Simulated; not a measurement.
# A Zn vacancy in wurtzite ZnO, 95 atoms, charge −2, part 4 of 4

unnamed code, PAW. Earlier steps stand in the parts before.

## 5. HSE06 single point

in.yaml

```yaml
crystal:
  lattice:
    - [9.689772, 0.000000, 0.000000]
    - [0.000000, 11.188785, 0.000000]
    - [0.000000, 0.000000, 10.429038]
  atoms:
    - { symbol: Zn, position: [0.162506, 0.084853, 0.253117] }
    - { symbol: Zn, position: [0.167622, 0.083256, 0.749105] }
    - { symbol: Zn, position: [0.984855, 0.336510, 0.252206] }
    - { symbol: Zn, position: [0.002574, 0.333028, 0.749834] }
    - { symbol: Zn, position: [0.498496, 0.085181, 0.250543] }
    - { symbol: Zn, position: [0.501275, 0.083489, 0.750289] }
    - { symbol: Zn, position: [0.315149, 0.330579, 0.241037] }
    - { symbol: Zn, position: [0.337658, 0.333273, 0.749263] }
    - { symbol: Zn, position: [0.162537, 0.583138, 0.250204] }
    - { symbol: Zn, position: [0.169766, 0.580970, 0.745580] }
    - { symbol: Zn, position: [0.997953, 0.835020, 0.251112] }
    - { symbol: Zn, position: [0.001298, 0.831876, 0.751593] }
    - { symbol: Zn, position: [0.825853, 0.090219, 0.251515] }
    - { symbol: Zn, position: [0.835004, 0.083069, 0.753003] }
    - { symbol: Zn, position: [0.575823, 0.378688, 0.333110] }
    - { symbol: Zn, position: [0.666842, 0.333431, 0.741197] }
    - { symbol: Zn, position: [0.494363, 0.597415, 0.240263] }
    - { symbol: Zn, position: [0.502409, 0.580442, 0.748437] }
    - { symbol: Zn, position: [0.329615, 0.835686, 0.252234] }
    - { symbol: Zn, position: [0.334803, 0.831809, 0.748267] }
    - { symbol: Zn, position: [0.829941, 0.583394, 0.249842] }
    - { symbol: Zn, position: [0.834270, 0.582287, 0.749755] }
    - { symbol: Zn, position: [0.666537, 0.837077, 0.251978] }
    - { symbol: Zn, position: [0.667967, 0.833132, 0.749153] }
    - { symbol: Zn, position: [0.002712, 0.167426, 0.499427] }
    - { symbol: Zn, position: [0.998345, 0.168364, 0.002391] }
    - { symbol: Zn, position: [0.338732, 0.171067, 0.498324] }
    - { symbol: Zn, position: [0.332327, 0.165585, 0.997804] }
    - { symbol: Zn, position: [0.184746, 0.412018, 0.495747] }
    - { symbol: Zn, position: [0.162684, 0.417315, 0.997485] }
    - { symbol: Zn, position: [0.005350, 0.664712, 0.499928] }
    - { symbol: Zn, position: [0.998447, 0.665663, 0.000882] }
    - { symbol: Zn, position: [0.669006, 0.161294, 0.500809] }
    - { symbol: Zn, position: [0.665237, 0.170657, 0.007828] }
    - { symbol: Zn, position: [0.502710, 0.415009, 0.995611] }
    - { symbol: Zn, position: [0.345302, 0.656370, 0.496217] }
    - { symbol: Zn, position: [0.330873, 0.667525, 0.995917] }
    - { symbol: Zn, position: [0.169971, 0.915154, 0.501043] }
    - { symbol: Zn, position: [0.165689, 0.917324, 0.000633] }
    - { symbol: Zn, position: [0.842444, 0.417498, 0.500555] }
    - { symbol: Zn, position: [0.827986, 0.415256, 0.007557] }
    - { symbol: Zn, position: [0.665474, 0.660430, 0.498080] }
    - { symbol: Zn, position: [0.667763, 0.668007, 0.997486] }
    - { symbol: Zn, position: [0.501099, 0.912897, 0.499716] }
    - { symbol: Zn, position: [0.499676, 0.917840, 0.001265] }
    - { symbol: Zn, position: [0.836244, 0.914477, 0.501139] }
    - { symbol: Zn, position: [0.832518, 0.918651, 0.002627] }
    - { symbol: O, position: [0.997631, 0.168513, 0.191531] }
    - { symbol: O, position: [0.000921, 0.165829, 0.689629] }
    - { symbol: O, position: [0.328860, 0.162804, 0.186278] }
    - { symbol: O, position: [0.333886, 0.165323, 0.688898] }
    - { symbol: O, position: [0.154050, 0.419183, 0.185641] }
    - { symbol: O, position: [0.169343, 0.414562, 0.686622] }
    - { symbol: O, position: [0.997927, 0.669760, 0.189644] }
    - { symbol: O, position: [0.002201, 0.666222, 0.689574] }
    - { symbol: O, position: [0.660643, 0.163324, 0.191300] }
    - { symbol: O, position: [0.669072, 0.162514, 0.691278] }
    - { symbol: O, position: [0.481398, 0.425687, 0.186525] }
    - { symbol: O, position: [0.500692, 0.416528, 0.710584] }
    - { symbol: O, position: [0.322923, 0.672201, 0.184433] }
    - { symbol: O, position: [0.335911, 0.666289, 0.686840] }
    - { symbol: O, position: [0.163982, 0.918804, 0.189798] }
    - { symbol: O, position: [0.167365, 0.915699, 0.690624] }
    - { symbol: O, position: [0.827801, 0.422188, 0.191431] }
    - { symbol: O, position: [0.838415, 0.417136, 0.690795] }
    - { symbol: O, position: [0.667796, 0.672773, 0.185852] }
    - { symbol: O, position: [0.668523, 0.667298, 0.688679] }
    - { symbol: O, position: [0.496890, 0.915415, 0.190294] }
    - { symbol: O, position: [0.500960, 0.915974, 0.689542] }
    - { symbol: O, position: [0.833265, 0.919619, 0.191383] }
    - { symbol: O, position: [0.835835, 0.915956, 0.690933] }
    - { symbol: O, position: [0.169764, 0.081423, 0.441889] }
    - { symbol: O, position: [0.163695, 0.083253, 0.938668] }
    - { symbol: O, position: [0.009492, 0.333445, 0.440735] }
    - { symbol: O, position: [0.996611, 0.333479, 0.938744] }
    - { symbol: O, position: [0.501269, 0.078869, 0.440726] }
    - { symbol: O, position: [0.499632, 0.083379, 0.939082] }
    - { symbol: O, position: [0.340463, 0.327759, 0.424935] }
    - { symbol: O, position: [0.329774, 0.332797, 0.942852] }
    - { symbol: O, position: [0.171107, 0.581269, 0.439280] }
    - { symbol: O, position: [0.164644, 0.584088, 0.935497] }
    - { symbol: O, position: [0.003378, 0.831838, 0.440525] }
    - { symbol: O, position: [0.998809, 0.833430, 0.940847] }
    - { symbol: O, position: [0.838579, 0.079763, 0.441015] }
    - { symbol: O, position: [0.832489, 0.084219, 0.941553] }
    - { symbol: O, position: [0.683085, 0.326001, 0.460507] }
    - { symbol: O, position: [0.667919, 0.331993, 0.936552] }
    - { symbol: O, position: [0.507567, 0.584210, 0.424585] }
    - { symbol: O, position: [0.499379, 0.586033, 0.942330] }
    - { symbol: O, position: [0.334296, 0.829064, 0.440950] }
    - { symbol: O, position: [0.332377, 0.835329, 0.937891] }
    - { symbol: O, position: [0.838229, 0.584445, 0.440137] }
    - { symbol: O, position: [0.833024, 0.583101, 0.938588] }
    - { symbol: O, position: [0.669812, 0.831902, 0.441153] }
    - { symbol: O, position: [0.666643, 0.835633, 0.938657] }
  symmetry: { detect: false }
kpoints:
  mp_grid: { grid: [1, 1, 1], shift: [0.25, 0.25, 0.25] }
hamiltonian:
  xc: hse06
total_charge: -2
scf:
  occupations: { method: fermi_dirac, width: 0.01 }
output:
  forces: true
  eigenvalues: true
  populations: true
  charged_corrections: { epsilon: 8.3 }
  eigenstates: { kpoints: [[0.25, 0.25, 0.25]], e_range: [-6.0, 6.0], localisation: true }
```

The run is started by

```console
dft run in.yaml --threads 4 --pin off --max-ram 61750MiB --runs-dir r --events-out ev --progress --plain --backend cuda --devices 0, --max-vram 37GiB
```

Log:

```text
Pseudopotentials: kind: paw
Functional definition: HSE06
  parameter a = 0.25
  parameter omega = 0.11/bohr
  exchange = pbe_x - a*pbe_x_sr(omega) + a*exact_x_sr(omega)
  correlation = pbe_c
Crystal: 95 atoms, lattice volume = 1130.683 Å³
Basis set: ecut = 420 eV, 22135 PW (Γ), exchange–correlation on 144×150×144 points (8 copies of the dense FFT grid, shifted against one another)
Bands: 522, of which v1, the nominal top of the filled ones, is band 427 counted from 1 (426 counted from 0)
Symmetry: 1 space group operations
k-points: 1
Non-local potential: Zn, projectors of the file, l = 0: 2, l = 1: 2, l = 2: 3, l = 3: 1
Non-local potential: O, projectors of the file, l = 0: 2, l = 1: 2, l = 2: 1
PAW form: soft (Blöchl's): semilocal exchange-correlation on the pseudo side does not see the compensation charge
PAW frozen core: Zn, regenerated for the run's functional, and the local potential with it (the file was generated under x = pbe(κ = 0.804, μ = 0.2195149727645171), c = pbe(β = 0.06672455060314922))
PAW frozen core: O, regenerated for the run's functional, and the local potential with it (the file was generated under x = pbe(κ = 0.804, μ = 0.2195149727645171), c = pbe(β = 0.06672455060314922))
PAW one-centre angular grid: Zn, 590 points (default); XC on 64 Gauss nodes
PAW one-centre angular grid: O, 110 points (default); XC on 96 Gauss nodes
Initial density: superposition of atomic densities (neutral atoms scaled as one to the charged cell's electrons: chi_scale 0, normalization atom), corrected by the library's trained network
Initial wavefunctions: pseudopotential atomic-orbital guess
Functional: x = pbe(κ = 0.804, μ = 0.2195149727645171), c = pbe(β = 0.06672455060314922), warm-up for x = pbe(κ = 0.804, μ = 0.2195149727645171) + 0.25 (exact − pbe) at short range (hse, ω = 0.20786987370883472 Å⁻¹), c = pbe(β = 0.06672455060314922); HSE06 as pw.x's `hse` composes it (authors' and Libxc's form: `xc: wpbeh`)
SCF iter   1: F=—  HF=-183228.577600 eV  |F-HF|=—  |Δ(HF+E_count)|=         —  Δρ=9.45e-3  dr2=6.17e-1  ethr=1.77e-3  ⟨swp⟩=9.0  Hψ=2391  notcnv=0
preconditioner: auto → none  [insulator: Δε(μ)=1.782 eV  Ē_g=12.612 eV  σ=0.010 eV  W_gap=1.00  n_scr=336 (ndim 8)  ℏωp=32.3 eV  f_vac=0.043  D(μ)=0.00/eV (n_scr^D=0)]
iter 2 solved again at ethr=6.38e-6 eV; its pass at ethr=7.23e-5 eV (dr2=5.45e-2 eV) is discarded
SCF iter   2: F=—  HF=-183228.394903 eV  |F-HF|=—  |Δ(HF+E_count)|=   1.83e-1  Δρ=2.16e-3  dr2=5.50e-2  ethr=6.38e-6  ⟨swp⟩=6.0  Hψ=2691  notcnv=0  defer=3
SCF iter   3: F=—  HF=-183228.361789 eV  |F-HF|=—  |Δ(HF+E_count)|=   3.31e-2  Δρ=1.44e-3  dr2=2.44e-2  ethr=6.38e-6  ⟨swp⟩=8.0  Hψ=1688  notcnv=0  defer=1
SCF iter   4: F=—  HF=-183228.360437 eV  |F-HF|=—  |Δ(HF+E_count)|=   1.35e-3  Δρ=7.90e-4  dr2=6.80e-3  ethr=2.85e-6  ⟨swp⟩=6.0  Hψ=1389  notcnv=0
SCF iter   5: F=—  HF=-183228.361220 eV  |F-HF|=—  |Δ(HF+E_count)|=   7.83e-4  Δρ=2.12e-4  dr2=3.76e-4  ethr=7.96e-7  ⟨swp⟩=5.0  Hψ=1346  notcnv=0
SCF iter   6: F=—  HF=-183228.363797 eV  |F-HF|=—  |Δ(HF+E_count)|=   2.58e-3  Δρ=5.43e-4  dr2=3.02e-3  ethr=4.40e-8  ⟨swp⟩=6.0  Hψ=1726  notcnv=0
SCF iter   7: F=-183228.363046 eV  HF=-183228.363281 eV  |F-HF|=2.34e-4  |Δ(HF+E_count)|=   5.16e-4  Δρ=1.54e-4  dr2=2.09e-4  ethr=4.40e-8  ⟨swp⟩=4.0  Hψ=1469  notcnv=0
SCF 1 stopped early in 7 iterations: F = -183228.363046 eV  dr2 = 2.09e-4
Initial density: handed on by an earlier stage of this run
Initial wavefunctions: those handed on with the density
Functional: x = pbe(κ = 0.804, μ = 0.2195149727645171) + 0.25 (exact − pbe) at short range (hse, ω = 0.20786987370883472 Å⁻¹), c = pbe(β = 0.06672455060314922); HSE06 as pw.x's `hse` composes it (authors' and Libxc's form: `xc: wpbeh`)
Exchange kernel: α = 0.2500, screened, ω = 0.2079 Å⁻¹, Wigner–Seitz truncation, v(0) = 922.7512 eV·Å³, q-mesh 1×1×1, nearest image of the exchange supercell L = 9.69 Å, pair-density grid 48×54×50, without the augmentation charges, whose exchange is taken in its separable form (sized by the pseudopotential files, 72×75×72 at the most), smooth part of the exchange summed in real space on grids 54×60 [...]
Frozen-core exchange: fock
SCF iter   1: F=—  HF=-183223.060175 eV  |F-HF|=—  |Δ(HF+E_count)|=         —  Δρ=2.64e-2  dr2=4.35e0  ethr=2.45e-7  ⟨swp⟩=13.0  Hψ=3089  notcnv=0
preconditioner: auto → none  [insulator: Δε(μ)=3.455 eV  Ē_g=15.745 eV  σ=0.010 eV  W_gap=1.00  n_scr=336 (ndim 8)  ℏωp=32.3 eV  f_vac=0.039  D(μ)=0.00/eV (n_scr^D=0)]
SCF iter   2: F=—  HF=-183221.708764 eV  |F-HF|=—  |Δ(HF+E_count)|=    1.35e0  Δρ=4.68e-3  dr2=1.86e-1  ethr=2.45e-7  ⟨swp⟩=6.0  Hψ=2589  notcnv=0
SCF iter   3: F=—  HF=-183222.088298 eV  |F-HF|=—  |Δ(HF+E_count)|=   3.80e-1  Δρ=5.84e-3  dr2=1.93e-1  ethr=2.45e-7  ⟨swp⟩=6.0  Hψ=2556  notcnv=0
SCF iter   4: F=—  HF=-183222.057914 eV  |F-HF|=—  |Δ(HF+E_count)|=   3.04e-2  Δρ=2.23e-3  dr2=2.51e-2  ethr=2.45e-7  ⟨swp⟩=5.0  Hψ=2009  notcnv=0
SCF iter   5: F=—  HF=-183222.090316 eV  |F-HF|=—  |Δ(HF+E_count)|=   3.24e-2  Δρ=1.33e-3  dr2=1.55e-2  ethr=2.45e-7  ⟨swp⟩=6.0  Hψ=2080  notcnv=0
SCF iter   6: F=—  HF=-183222.087550 eV  |F-HF|=—  |Δ(HF+E_count)|=   2.77e-3  Δρ=8.58e-4  dr2=9.27e-3  ethr=2.45e-7  ⟨swp⟩=5.0  Hψ=2062  notcnv=0
SCF iter   7: F=-183222.085069 eV  HF=-183222.085111 eV  |F-HF|=4.20e-5  |Δ(HF+E_count)|=   2.44e-3  Δρ=7.42e-5  dr2=8.82e-5  ethr=2.45e-7  ⟨swp⟩=4.0  Hψ=1432  notcnv=0
SCF 2 stopped early in 7 iterations: F = -183222.085069 eV  dr2 = 8.82e-5
  Residual-converged pass: ⟨swp⟩=4.0  Hψ=1802  notcnv=0  max |occ|·‖R‖ = 4.1e-6 eV (tolerance 6.7e-6 eV)  dr2=8.50e-5  dr2_onsite=3.43e-6  max |Δocc| = 0.0e0
hybrid outer 1: dexx = +5.905e-1 eV, tail = 1.56e-3 eV
SCF iter   1: F=—  HF=-183222.059915 eV  |F-HF|=—  |Δ(HF+E_count)|=         —  Δρ=7.00e-5  dr2=4.61e-5  ethr=9.14e-7  ⟨swp⟩=10.0  Hψ=1231  notcnv=0
preconditioner: auto → none  [insulator: Δε(μ)=3.337 eV  Ē_g=15.498 eV  σ=0.010 eV  W_gap=1.00  n_scr=336 (ndim 8)  ℏωp=32.3 eV  f_vac=0.049  D(μ)=0.00/eV (n_scr^D=0)]
SCF iter   2: F=—  HF=-183222.059953 eV  |F-HF|=—  |Δ(HF+E_count)|=   3.86e-5  Δρ=1.87e-5  dr2=7.80e-6  ethr=4.80e-9  ⟨swp⟩=4.0  Hψ=1881  notcnv=0
SCF iter   3: F=—  HF=-183222.059984 eV  |F-HF|=—  |Δ(HF+E_count)|=   3.02e-5  Δρ=1.74e-5  dr2=2.30e-6  ethr=2.89e-10  ⟨swp⟩=7.0  Hψ=1950  notcnv=0  defer=2
SCF iter   4: F=—  HF=-183222.059983 eV  |F-HF|=—  |Δ(HF+E_count)|=   3.68e-7  Δρ=5.43e-6  dr2=2.30e-7  ethr=2.17e-10  ⟨swp⟩=4.0  Hψ=1358  notcnv=0
SCF iter   5: F=-183222.059984 eV  HF=-183222.059984 eV  |F-HF|=3.98e-8  |Δ(HF+E_count)|=   4.36e-7  Δρ=3.39e-6  dr2=7.19e-8  ethr=2.21e-11  ⟨swp⟩=8.0  Hψ=1457  notcnv=0  defer=3
SCF 3 converged in 5 iterations: F = -183222.059984 eV  dr2 = 7.19e-8
  Residual-converged pass: ⟨swp⟩=3.0  Hψ=1204  notcnv=0  max |occ|·‖R‖ = 1.9e-6 eV (tolerance 3.1e-6 eV)  dr2=7.27e-8  dr2_onsite=2.08e-8  max |Δocc| = 0.0e0
[... from here the SCF cycle lines were not kept, up to the last twenty ...]
hybrid outer 2: dexx = +3.029e-5 eV, tail = 4.31e-7 eV, Δε = 4.42e-3 eV (about 9.46e-5 eV left of the loop's levels), ΔF = 7.24e-3 eV/Å (tail 1.26e-3)
SCF iter   1: F=—  HF=-183222.059980 eV  |F-HF|=—  |Δ(HF+E_count)|=         —  Δρ=4.53e-6  dr2=1.53e-7  ethr=2.53e-10  ⟨swp⟩=19.0  Hψ=1396  notcnv=0
preconditioner: auto → none  [insulator: Δε(μ)=3.337 eV  Ē_g=15.499 eV  σ=0.010 eV  W_gap=1.00  n_scr=336 (ndim 8)  ℏωp=32.3 eV  f_vac=0.049  D(μ)=0.00/eV (n_scr^D=0)]
SCF iter   2: F=-183222.059980 eV  HF=-183222.059980 eV  |F-HF|=1.05e-9  |Δ(HF+E_count)|=   1.77e-8  Δρ=9.03e-7  dr2=5.72e-9  ethr=1.68e-11  ⟨swp⟩=4.0  Hψ=1122  notcnv=0
SCF 4 converged in 2 iterations: F = -183222.059980 eV  dr2 = 5.72e-9
  Residual-converged pass: ⟨swp⟩=3.0  Hψ=1019  notcnv=0  max |occ|·‖R‖ = 4.5e-6 eV (tolerance 5.4e-6 eV)  dr2=6.07e-9  dr2_onsite=8.42e-10  max |Δocc| = 0.0e0
hybrid outer 3: dexx = +7.303e-9 eV, tail = 1.29e-8 eV, Δε = 2.24e-4 eV (about 5.55e-5 eV left of the loop's levels), ΔF = 1.64e-4 eV/Å (tail 1.13e-4)
NSCF: frozen V_eff on 1 k-points
hybrid SCF converged: 3 outer / 14 inner (+7 warm-up), last move |dexx| = 7.30e-9 eV, tail = 1.29e-8 eV
Stability not checked: this state was not tested for a lower state beside it, because the functional holds exact exchange (a hybrid, or Hartree-Fock), whose exchange loop this test does not read (fock_operator; see scf.lower_state_search)
Free energy (F): -183222.059980 eV
Harris-Foulkes:  -183222.059980 eV  (|F-HF|=1.05e-9)
Internal energy: -183222.059980 eV  (E = F + TS)
E sigma→0 (E₀):  -183222.059980 eV
Fermi energy:    7.629363 eV
--- Per-component energies (eV) ---
  E_band       = -287.835038
  E_kinetic    = 14620.870713
  E_local      = -95974.972311  (includes V_loc(G=0)·N_el)
  E_nonlocal   = 31580.382235
  E_hartree    = 39729.879508
  E_xc         = -7927.202788
  E_vxc        = -5519.687868  (∫ρ·V_xc dr)
  E_exx        = -2908.153892  (= α·E_x^exact, valence–valence)
  E_paw        = -92989.666235  (= ΣΔE_a)
  E_vpaw       = -18637.976543  (= ΣTr[D̂ρ^β])
  E_aug_tail   = 0.100325  (compensation charges beyond the density's cutoff)
  E_ewald      = -69382.129125
  E_core_change = 28.831664  (= ΣΔE_core)
  E_smearing   = -0.000000  (= −TS)
  E_closure    = -0.000073  (closes the sum)
  E_deformation_potential = -27.997689  (in the stress; not in F)
  Σ components = -183222.059980   (vs F -183222.059980, Δ=0.00e0)
--- Forces (eV/Å), atoms counted from 1 ---
  atom   1  Zn    -0.00037072     0.00503468    -0.02095811
  atom   2  Zn     0.00185325     0.01418798    -0.02807693
[... 5 atoms left out ...]
  atom   8  Zn     0.03839666     0.02718441    -0.03232634
[... 6 atoms left out ...]
  atom  15  Zn    -0.00212504    -0.01223774     0.10630839
[... 1 atom left out ...]
  atom  17  Zn    -0.01558848    -0.06303607    -0.00790244
  atom  18  Zn     0.00492403    -0.05294424    -0.02555871
[... 14 atoms left out ...]
  atom  33  Zn    -0.00276422     0.06670257     0.01065746
[... 2 atoms left out ...]
  atom  36  Zn    -0.01864750    -0.01695615    -0.00329166
[... 20 atoms left out ...]
  atom  57  O     -0.00452076    -0.06675002     0.03136865
[... 1 atom left out ...]
  atom  59  O     -0.02915558     0.01509993     0.06251622
[... 5 atoms left out ...]
  atom  65  O      0.05013711     0.03308389     0.03254521
[... 12 atoms left out ...]
  atom  78  O     -0.03189300    -0.03930335    -0.06398729
[... 7 atoms left out ...]
  atom  86  O      0.05435970    -0.03212724    -0.02715404
[... 1 atom left out ...]
  atom  88  O      0.01523690     0.05455070    -0.06084115
[... 7 atoms left out ...]
  max |Σ_I F_I| component: 9.17e-4 eV/Å
--- Charged-cell corrections in eV (Makov–Payne, q = -2.000 e, ε = 8.300) ---
  F (periodic)     = -183222.059980  (uncorrected; the corrections below are reported, never added to it)
  E_corr1          = +0.940003  (monopole, q²α_M/2εL)
  F Makov-Payne    = -183221.119976  (F + E_corr1; no measured alignment; for a localised charge, not one spread in a band: unchecked)
--- Band table (eV) ---
  k-point 0: bands = [... 415 lower levels ..., "5.3601", "5.4046", "5.4280", "5.4793", "5.5171", "5.5569", "5.6085", "5.6532", "5.6851", "5.7446", "5.8540", "5.9611", "9.2977", "10.4938", "10.6670", "10.7875", "11.5056", "11.5827", "11.7308", "12.0301", "12.2432", "12.2873", "12.5525", "12.7075", ... 83 higher levels ...]
--- Löwdin populations: 95 sites ---
  site symbol       q [e]
     0     Zn     10.5303
     1     Zn     10.5293
[... 5 atoms left out ...]
     7     Zn     10.5280
[... 6 atoms left out ...]
    14     Zn     10.5586
[... 1 atom left out ...]
    16     Zn     10.5386
    17     Zn     10.5281
[... 17 atoms left out ...]
    35     Zn     10.5306
[... 22 atoms left out ...]
    58      O      7.3220
[... 18 atoms left out ...]
    77      O      7.3067
[... 7 atoms left out ...]
    85      O      7.3049
[... 1 atom left out ...]
    87      O      7.3086
[... 7 atoms left out ...]
  spilling = 0.009303 (of n_electrons = 854.000000)
```

Run time: 80 s. Hardware: 1 × NVIDIA H100 80GB HBM3 with 4 threads of AMD EPYC 7R13, shared host; peak host memory 4.2 GiB.

Top filled level 5.961 eV, lowest empty level 9.298 eV: 3.34 eV apart at the single k point (¼, ¼, ¼). This point lies off Γ, so the spacing can exceed the gap by much.

The states next to the gap (eigenstates.tsv), from the top filled level:

```tsv
level (eV)	spin	filling	atoms sharing it	main element	its share	largest atom
-0.40	both	2.00	46.6	O	0.75	–
-0.35	both	2.00	26.7	O	0.76	O86 (0.11)
-0.31	both	2.00	21.9	O	0.78	O78 (0.15)
-0.28	both	2.00	24.2	O	0.77	O56 (0.16)
-0.22	both	2.00	16.2	O	0.78	O64 (0.19)
-0.11	both	2.00	40.5	O	0.76	–
0.00	both	2.00	5.0	O	0.83	O59 (0.43)
3.34	both	0.00	93.4	O	0.52	–
```

## 6. Results

What follows sums up all 4 parts.

| level | time | top filled to lowest empty (eV) |
| --- | --- | --- |
| PBEsol, relaxation | 22 s (GPU) | 1.50 |
| HSE06 | 84 s (GPU) | 3.14 |
| HSE06, at the band's top | 80 s (GPU) | 3.34 |

```
                   quantity                             value
                 relaxation  6 recorded steps, 1.55 eV gained
              largest shift                      0.26 Å (O59)
barrier forwards, backwards                     0.94, 0.94 eV
                       jump                      Zn by 3.11 Å
            band iterations                                10
    top less start by HSE06                           1.04 eV
```

**What this shows.** The relaxation lowers the energy by 1.55 eV; the largest shift is 0.26 Å (O59). Part of this undoes the random shake of the start. The PBEsol barrier is 0.94 eV forwards and 0.94 eV back, about 36 times kT at 300 K, without charge corrections. The cell's size and k points aren't converged for it. The top is a first-order saddle. On the same two geometries HSE06 gives 1.04 eV. At the same k points, PBEsol gives a spacing 1.64 eV smaller than the 3.14 eV of HSE06. In a defect cell this spacing can involve defect levels, so it need not be the gap.
